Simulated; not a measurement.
**Ge started on an O site in orthorhombic Pca2_1 HfO2, 96 atoms, charge 0**

Aim: let the atoms about the defect relax, then read the frontier levels by PBEsol, HSE06 and r²SCAN.

All numbers are computed with an electronic-structure code (PAW, plane waves).

## Step 1: Starting point

96 atoms (32 Hf, 63 O, 1 Ge); a = 10.457 Å, b = 10.035 Å, c = 10.083 Å, α = 90.00°, β = 90.00°, γ = 90.00°. All atoms were shaken off their sites by about 0.02 Å along each axis. Defect site 1: (0.617, 0.270, 0.500).

The runs, in order: (2) PBEsol relaxation at the single k point (¼, ¼, ¼), on 1 × NVIDIA GB200 with 8 threads of Arm Neoverse-V2; (3) HSE06 single point at the single k point (¼, ¼, ¼), on 1 × NVIDIA GB200 with 8 threads of Arm Neoverse-V2; (4) r²SCAN single point at the single k point (¼, ¼, ¼), on 1 × NVIDIA GB200 with 8 threads of Arm Neoverse-V2.

## Step 2: Relaxation of the positions (PBEsol)

in.yaml

```yaml
crystal:
  lattice:
    - [10.456577, 0.000000, 0.000000]
    - [0.000000, 10.034553, 0.000000]
    - [0.000000, 0.000000, 10.083143]
  atoms:
    - { symbol: Hf, position: [0.013992, 0.133989, 0.124233] }
    - { symbol: Hf, position: [0.018036, 0.134517, 0.624220] }
    - { symbol: Hf, position: [0.017420, 0.632523, 0.125558] }
    - { symbol: Hf, position: [0.017237, 0.631085, 0.628135] }
    - { symbol: Hf, position: [0.517804, 0.128894, 0.122790] }
    - { symbol: Hf, position: [0.516129, 0.135168, 0.622946] }
    - { symbol: Hf, position: [0.516406, 0.633531, 0.125071] }
    - { symbol: Hf, position: [0.512325, 0.632003, 0.621866] }
    - { symbol: Hf, position: [0.484718, 0.366501, 0.370633] }
    - { symbol: Hf, position: [0.481482, 0.364375, 0.872428] }
    - { symbol: Hf, position: [0.485566, 0.863721, 0.374192] }
    - { symbol: Hf, position: [0.484452, 0.863139, 0.876192] }
    - { symbol: Hf, position: [0.981827, 0.365452, 0.369857] }
    - { symbol: Hf, position: [0.981013, 0.366605, 0.873900] }
    - { symbol: Hf, position: [0.982173, 0.866245, 0.373981] }
    - { symbol: Hf, position: [0.983452, 0.864570, 0.872615] }
    - { symbol: Hf, position: [0.269100, 0.369033, 0.122500] }
    - { symbol: Hf, position: [0.268376, 0.365525, 0.625606] }
    - { symbol: Hf, position: [0.265907, 0.865815, 0.124190] }
    - { symbol: Hf, position: [0.267940, 0.866461, 0.624174] }
    - { symbol: Hf, position: [0.767162, 0.367363, 0.124463] }
    - { symbol: Hf, position: [0.767430, 0.366423, 0.621374] }
    - { symbol: Hf, position: [0.764879, 0.864350, 0.122711] }
    - { symbol: Hf, position: [0.767884, 0.862917, 0.622189] }
    - { symbol: Hf, position: [0.231453, 0.133789, 0.376128] }
    - { symbol: Hf, position: [0.234319, 0.135033, 0.872668] }
    - { symbol: Hf, position: [0.233747, 0.636424, 0.376161] }
    - { symbol: Hf, position: [0.232619, 0.629746, 0.869417] }
    - { symbol: Hf, position: [0.732483, 0.133638, 0.372072] }
    - { symbol: Hf, position: [0.735713, 0.134770, 0.872868] }
    - { symbol: Hf, position: [0.733808, 0.632182, 0.372890] }
    - { symbol: Hf, position: [0.730799, 0.634254, 0.872001] }
    - { symbol: O, position: [0.184094, 0.034467, 0.053612] }
    - { symbol: O, position: [0.182791, 0.032749, 0.556290] }
    - { symbol: O, position: [0.182525, 0.541237, 0.054092] }
    - { symbol: O, position: [0.186204, 0.538496, 0.558596] }
    - { symbol: O, position: [0.683780, 0.034918, 0.059053] }
    - { symbol: O, position: [0.682615, 0.034955, 0.554626] }
    - { symbol: O, position: [0.685107, 0.539906, 0.054473] }
    - { symbol: O, position: [0.683041, 0.535203, 0.559729] }
    - { symbol: O, position: [0.313432, 0.464791, 0.304924] }
    - { symbol: O, position: [0.316249, 0.463308, 0.806970] }
    - { symbol: O, position: [0.313138, 0.962932, 0.305057] }
    - { symbol: O, position: [0.316824, 0.961143, 0.808312] }
    - { symbol: O, position: [0.817229, 0.465711, 0.306710] }
    - { symbol: O, position: [0.816292, 0.463034, 0.805960] }
    - { symbol: O, position: [0.811959, 0.962572, 0.308616] }
    - { symbol: O, position: [0.815862, 0.968332, 0.807045] }
    - { symbol: O, position: [0.434381, 0.464017, 0.055771] }
    - { symbol: O, position: [0.433368, 0.462795, 0.556275] }
    - { symbol: O, position: [0.433742, 0.964799, 0.054301] }
    - { symbol: O, position: [0.436244, 0.962750, 0.553078] }
    - { symbol: O, position: [0.933421, 0.460529, 0.055490] }
    - { symbol: O, position: [0.932545, 0.467352, 0.554138] }
    - { symbol: O, position: [0.930396, 0.965184, 0.055372] }
    - { symbol: O, position: [0.934641, 0.961882, 0.555095] }
    - { symbol: O, position: [0.065540, 0.034313, 0.304807] }
    - { symbol: O, position: [0.068751, 0.035421, 0.806071] }
    - { symbol: O, position: [0.067180, 0.537767, 0.304783] }
    - { symbol: O, position: [0.067462, 0.535682, 0.805516] }
    - { symbol: O, position: [0.564306, 0.035883, 0.304570] }
    - { symbol: O, position: [0.565653, 0.035078, 0.807328] }
    - { symbol: O, position: [0.563253, 0.536909, 0.304201] }
    - { symbol: O, position: [0.565397, 0.538849, 0.803720] }
    - { symbol: O, position: [0.379398, 0.225054, 0.247689] }
    - { symbol: O, position: [0.382408, 0.227182, 0.751357] }
    - { symbol: O, position: [0.382971, 0.729817, 0.251846] }
    - { symbol: O, position: [0.382125, 0.727649, 0.749444] }
    - { symbol: O, position: [0.881997, 0.230184, 0.249079] }
    - { symbol: O, position: [0.883804, 0.226495, 0.750662] }
    - { symbol: O, position: [0.879252, 0.728841, 0.248909] }
    - { symbol: O, position: [0.887389, 0.728145, 0.748554] }
    - { symbol: O, position: [0.134313, 0.271117, 0.248028] }
    - { symbol: O, position: [0.132420, 0.271145, 0.747847] }
    - { symbol: O, position: [0.132891, 0.768881, 0.250370] }
    - { symbol: O, position: [0.133481, 0.769031, 0.748538] }
    - { symbol: O, position: [0.633352, 0.266320, 0.252162] }
    - { symbol: O, position: [0.635095, 0.268963, 0.749535] }
    - { symbol: O, position: [0.632960, 0.770831, 0.245084] }
    - { symbol: O, position: [0.634666, 0.769866, 0.751893] }
    - { symbol: O, position: [0.116724, 0.271432, 0.502257] }
    - { symbol: O, position: [0.118995, 0.267774, 0.001055] }
    - { symbol: O, position: [0.115843, 0.769905, 0.501297] }
    - { symbol: O, position: [0.118270, 0.766710, 0.998508] }
    - { symbol: O, position: [0.619524, 0.269130, 0.000351] }
    - { symbol: O, position: [0.615620, 0.767792, 0.500743] }
    - { symbol: O, position: [0.617969, 0.773216, 0.995000] }
    - { symbol: O, position: [0.367695, 0.229731, 0.504594] }
    - { symbol: O, position: [0.369605, 0.228855, 0.998254] }
    - { symbol: O, position: [0.368910, 0.729665, 0.499289] }
    - { symbol: O, position: [0.365400, 0.728071, 0.001610] }
    - { symbol: O, position: [0.867839, 0.229216, 0.501533] }
    - { symbol: O, position: [0.861235, 0.229866, 0.997013] }
    - { symbol: O, position: [0.869978, 0.728175, 0.500661] }
    - { symbol: O, position: [0.866912, 0.731934, 0.997268] }
    - { symbol: Ge, position: [0.618594, 0.271550, 0.502076] }
  symmetry: { detect: false }
kpoints:
  mp_grid: { grid: [1, 1, 1], shift: [0.25, 0.25, 0.25] }
hamiltonian:
  xc: pbesol
scf:
  occupations: { method: fermi_dirac, width: 0.01 }
relax:
  f_tol: 0.03
  max_steps: 80
  escape_saddle: false
  adjacent_minimum: "off"
output:
  forces: true
  eigenvalues: true
  populations: true
```

The run is started by

```bash
$ dft run in.yaml --threads 8 --pin off --max-ram 118750MiB --runs-dir r --events-out ev --progress --plain --backend cuda --devices 0, --max-vram 170GiB
```

The log of this run was not kept. Its report gave:

```
                           item             value
                    plane waves             20751
                       k points                 1
                          bands               735
                      electrons              1224
SCF iterations of the last step                 6
               free energy (eV)      -538890.7746
        E at zero smearing (eV)      -538890.7746
              Fermi energy (eV)            18.258
           largest force (eV/Å)  0.031 on atom 96
```

Wall time 11 s (1 × NVIDIA GB200 with 8 threads of Arm Neoverse-V2, shared host); peak host memory 2.1 GiB.

Recorded steps of the relaxation:

```
accepted step  energy change (eV)  largest force component (eV/Å)  SCF cycles
            1               0.000                           7.647          19
            2              -4.668                           2.306          10
            3              -6.279                           0.959           7
            4              -6.519                           0.548           5
            5              -6.544                           0.620           7
            6              -6.673                           0.194           6
            7              -6.680                           0.079           5
            8              -6.684                           0.058           7
            9              -6.685                           0.036           7
           10              -6.686                           0.027           6
```

Largest shifts, less the median shift:

```
atom  shift (Å)      dx      dy      dz
Hf22      0.481   0.425   0.131   0.184
Ge96      0.479   0.032   0.466   0.106
 O40      0.365   0.168   0.204   0.251
 Hf9      0.319  -0.238   0.066  -0.203
 O46      0.222   0.028  -0.002   0.221
 O78      0.218  -0.062   0.113  -0.175
 Hf6      0.195  -0.092  -0.165   0.047
 O54      0.183   0.149   0.059  -0.088
```

Distances from the placed atom Ge96:

```
atom  before (Å)  after (Å)  own shift (Å)
 O78       2.501      2.247          0.218
 Hf9       2.150      2.401          0.325
Hf22       2.185      2.413          0.473
 Hf6       2.123      2.602          0.204
 O50       2.781      2.603          0.121
 O77       2.525      2.612          0.076
 O40       2.791      2.621          0.355
Hf29       2.248      2.626          0.140
```

Spacing of the frontier levels at the single k point (¼, ¼, ¼): 0.94 eV (17.787 to 18.729 eV).

## Step 3: HSE06 on the final geometry

in.yaml

```yaml
crystal:
  lattice:
    - [10.456577, 0.000000, 0.000000]
    - [0.000000, 10.034553, 0.000000]
    - [0.000000, 0.000000, 10.083143]
  atoms:
    - { symbol: Hf, position: [0.013824, 0.129668, 0.124707] }
    - { symbol: Hf, position: [0.021950, 0.130627, 0.622770] }
    - { symbol: Hf, position: [0.014530, 0.632901, 0.125540] }
    - { symbol: Hf, position: [0.020471, 0.641329, 0.623369] }
    - { symbol: Hf, position: [0.519181, 0.129554, 0.122143] }
    - { symbol: Hf, position: [0.506717, 0.117916, 0.627279] }
    - { symbol: Hf, position: [0.517038, 0.631372, 0.122491] }
    - { symbol: Hf, position: [0.517742, 0.633597, 0.625572] }
    - { symbol: Hf, position: [0.461438, 0.372255, 0.350133] }
    - { symbol: Hf, position: [0.482768, 0.364693, 0.870556] }
    - { symbol: Hf, position: [0.483554, 0.861285, 0.368417] }
    - { symbol: Hf, position: [0.482908, 0.864367, 0.874004] }
    - { symbol: Hf, position: [0.985351, 0.362587, 0.368424] }
    - { symbol: Hf, position: [0.989805, 0.366999, 0.883868] }
    - { symbol: Hf, position: [0.981548, 0.864543, 0.372485] }
    - { symbol: Hf, position: [0.982775, 0.865512, 0.875623] }
    - { symbol: Hf, position: [0.261850, 0.361851, 0.115591] }
    - { symbol: Hf, position: [0.265600, 0.367172, 0.621254] }
    - { symbol: Hf, position: [0.265495, 0.864689, 0.122654] }
    - { symbol: Hf, position: [0.267261, 0.862637, 0.621058] }
    - { symbol: Hf, position: [0.764974, 0.363600, 0.126562] }
    - { symbol: Hf, position: [0.807544, 0.378668, 0.639220] }
    - { symbol: Hf, position: [0.764492, 0.863203, 0.123894] }
    - { symbol: Hf, position: [0.767143, 0.860401, 0.624452] }
    - { symbol: Hf, position: [0.232621, 0.132089, 0.371299] }
    - { symbol: Hf, position: [0.234349, 0.131516, 0.870983] }
    - { symbol: Hf, position: [0.230437, 0.637127, 0.373703] }
    - { symbol: Hf, position: [0.232398, 0.632540, 0.872447] }
    - { symbol: Hf, position: [0.736815, 0.125150, 0.382087] }
    - { symbol: Hf, position: [0.734183, 0.135261, 0.870127] }
    - { symbol: Hf, position: [0.732890, 0.629801, 0.377881] }
    - { symbol: Hf, position: [0.730292, 0.634901, 0.874300] }
    - { symbol: O, position: [0.183314, 0.033249, 0.053771] }
    - { symbol: O, position: [0.186152, 0.035117, 0.554543] }
    - { symbol: O, position: [0.179665, 0.531586, 0.049034] }
    - { symbol: O, position: [0.184681, 0.541257, 0.556685] }
    - { symbol: O, position: [0.686225, 0.035025, 0.052118] }
    - { symbol: O, position: [0.682935, 0.028334, 0.559234] }
    - { symbol: O, position: [0.684680, 0.535038, 0.058327] }
    - { symbol: O, position: [0.698558, 0.554753, 0.584316] }
    - { symbol: O, position: [0.298636, 0.466265, 0.298299] }
    - { symbol: O, position: [0.314611, 0.461536, 0.809590] }
    - { symbol: O, position: [0.314869, 0.960932, 0.304034] }
    - { symbol: O, position: [0.320589, 0.965830, 0.798601] }
    - { symbol: O, position: [0.813597, 0.461343, 0.307389] }
    - { symbol: O, position: [0.818421, 0.461981, 0.827479] }
    - { symbol: O, position: [0.814861, 0.958456, 0.306420] }
    - { symbol: O, position: [0.816673, 0.964625, 0.806659] }
    - { symbol: O, position: [0.434310, 0.457695, 0.062640] }
    - { symbol: O, position: [0.426060, 0.472198, 0.556191] }
    - { symbol: O, position: [0.433449, 0.962347, 0.054649] }
    - { symbol: O, position: [0.431945, 0.957370, 0.547502] }
    - { symbol: O, position: [0.937131, 0.457030, 0.066655] }
    - { symbol: O, position: [0.946250, 0.472442, 0.545018] }
    - { symbol: O, position: [0.934398, 0.958930, 0.058130] }
    - { symbol: O, position: [0.934145, 0.961771, 0.555790] }
    - { symbol: O, position: [0.063581, 0.035359, 0.305991] }
    - { symbol: O, position: [0.067786, 0.032376, 0.805748] }
    - { symbol: O, position: [0.062137, 0.538613, 0.305664] }
    - { symbol: O, position: [0.064483, 0.535058, 0.802350] }
    - { symbol: O, position: [0.569149, 0.030316, 0.299418] }
    - { symbol: O, position: [0.565679, 0.039230, 0.810708] }
    - { symbol: O, position: [0.561344, 0.540203, 0.305774] }
    - { symbol: O, position: [0.560992, 0.540643, 0.813907] }
    - { symbol: O, position: [0.374415, 0.221493, 0.239293] }
    - { symbol: O, position: [0.381166, 0.230088, 0.745073] }
    - { symbol: O, position: [0.380388, 0.727039, 0.246211] }
    - { symbol: O, position: [0.381244, 0.729450, 0.748172] }
    - { symbol: O, position: [0.879439, 0.225195, 0.251091] }
    - { symbol: O, position: [0.890224, 0.228749, 0.756684] }
    - { symbol: O, position: [0.879549, 0.726414, 0.250085] }
    - { symbol: O, position: [0.882437, 0.728451, 0.751238] }
    - { symbol: O, position: [0.129622, 0.268988, 0.246643] }
    - { symbol: O, position: [0.134283, 0.269283, 0.750163] }
    - { symbol: O, position: [0.129935, 0.770930, 0.248136] }
    - { symbol: O, position: [0.132984, 0.771323, 0.749569] }
    - { symbol: O, position: [0.629647, 0.269690, 0.257672] }
    - { symbol: O, position: [0.628645, 0.279427, 0.731778] }
    - { symbol: O, position: [0.632973, 0.766577, 0.249135] }
    - { symbol: O, position: [0.629618, 0.776919, 0.752254] }
    - { symbol: O, position: [0.119730, 0.272396, 0.497967] }
    - { symbol: O, position: [0.118101, 0.263704, 0.999956] }
    - { symbol: O, position: [0.118500, 0.774511, 0.498345] }
    - { symbol: O, position: [0.116940, 0.767661, 0.999089] }
    - { symbol: O, position: [0.618254, 0.269530, 0.996105] }
    - { symbol: O, position: [0.616375, 0.769450, 0.497929] }
    - { symbol: O, position: [0.617263, 0.769952, 0.000358] }
    - { symbol: O, position: [0.361159, 0.232029, 0.493573] }
    - { symbol: O, position: [0.368244, 0.227840, 0.993397] }
    - { symbol: O, position: [0.367063, 0.728600, 0.496471] }
    - { symbol: O, position: [0.366845, 0.728041, 0.997494] }
    - { symbol: O, position: [0.882138, 0.225131, 0.502897] }
    - { symbol: O, position: [0.866976, 0.226501, 0.002098] }
    - { symbol: O, position: [0.870197, 0.729653, 0.498061] }
    - { symbol: O, position: [0.866028, 0.726684, 0.000436] }
    - { symbol: Ge, position: [0.621072, 0.317128, 0.512218] }
  symmetry: { detect: false }
kpoints:
  mp_grid: { grid: [1, 1, 1], shift: [0.25, 0.25, 0.25] }
hamiltonian:
  xc: hse06
scf:
  occupations: { method: fermi_dirac, width: 0.01 }
output:
  forces: true
  eigenvalues: true
  populations: true
  eigenstates: { kpoints: [[0.25, 0.25, 0.25]], e_range: [-6.0, 6.0], localisation: true }
```

The run is started by

```bash
$ dft run in.yaml --threads 8 --pin off --max-ram 118750MiB --runs-dir r --events-out ev --progress --plain --backend cuda --devices 0, --max-vram 170GiB
```

From the report of the run (the log itself wasn't saved):

```
                   item             value
            plane waves             20751
               k points                 1
                  bands               735
              electrons              1224
         SCF iterations                26
   outer exchange loops                 3
       free energy (eV)      -543295.4263
E at zero smearing (eV)      -543295.4263
      Fermi energy (eV)            18.455
   largest force (eV/Å)  0.230 on atom 22
```

It took 53 s on 1 × NVIDIA GB200 with 8 threads of Arm Neoverse-V2, shared host; peak host memory 5 GiB.

Spacing of the frontier levels at the single k point (¼, ¼, ¼): 1.86 eV (17.522 to 19.387 eV).

Frontier states and how far they spread:

```
level (eV)  spin  filling  atoms sharing it  main element  its share  largest atom
      0.00  both     2.00               5.7            Ge       0.38   Ge96 (0.38)
      1.86  both     0.00               9.0            Hf       0.37   Ge96 (0.28)
```

On these atoms HSE06 leaves forces up to 0.23 eV/Å (on Hf22), as they were relaxed at another level of theory (and may have been on other k points).

## Step 4: r²SCAN on the same atoms

Edit in.yaml of step 3 so:

```diff
@@ -106,3 +106,3 @@
 hamiltonian:
-  xc: hse06
+  xc: r2scan
 scf:
```

The run is started by

```bash
$ dft run in.yaml --threads 8 --pin off --max-ram 118750MiB --runs-dir r --events-out ev --progress --plain --backend cuda --devices 0, --max-vram 170GiB
```

From the report of the run (the log itself wasn't saved):

```
                   item            value
            plane waves            26847
               k points                1
                  bands              735
              electrons             1224
         SCF iterations               10
       free energy (eV)     -543767.9890
E at zero smearing (eV)     -543767.9890
      Fermi energy (eV)           18.397
   largest force (eV/Å)  0.257 on atom 9
```

It took 6.5 s on 1 × NVIDIA GB200 with 8 threads of Arm Neoverse-V2, shared host; peak host memory 3.7 GiB.

At the single k point (¼, ¼, ¼) the filled levels end at 17.794 eV and the empty ones begin at 19.000 eV, a spacing of 1.21 eV.

Frontier states and how far they spread:

```
level (eV)  spin  filling  atoms sharing it  main element  its share  largest atom
      0.00  both     2.00               6.0            Ge       0.36   Ge96 (0.36)
      1.21  both     0.00               8.9            Hf       0.37   Ge96 (0.28)
```

On these atoms r²SCAN leaves forces up to 0.26 eV/Å (on Hf9), as they were relaxed at another level of theory (and may have been on other k points).

## Step 5: Summary of results

| level | time | top filled to lowest empty (eV) |
| --- | --- | --- |
| PBEsol, relaxation | 11 s (GPU) | 0.94 |
| HSE06 | 53 s (GPU) | 1.86 |
| r²SCAN | 6.5 s (GPU) | 1.21 |

| quantity | value |
| --- | --- |
| relaxation | 10 recorded steps, 6.69 eV gained |
| largest shift | 0.48 Å (Hf22 and others alike) |

The relaxation lowers the energy by 6.69 eV; the largest shift is 0.48 Å (Hf22 and others alike). At the same k points, PBEsol gives a spacing 0.92 eV smaller and r²SCAN gives a spacing 0.66 eV smaller than the 1.86 eV of HSE06. In a defect cell this spacing can involve defect levels, so it need not be the gap. Exact exchange costs time: HSE06 ran about 8.1 times as long as r²SCAN on the same kind of device.
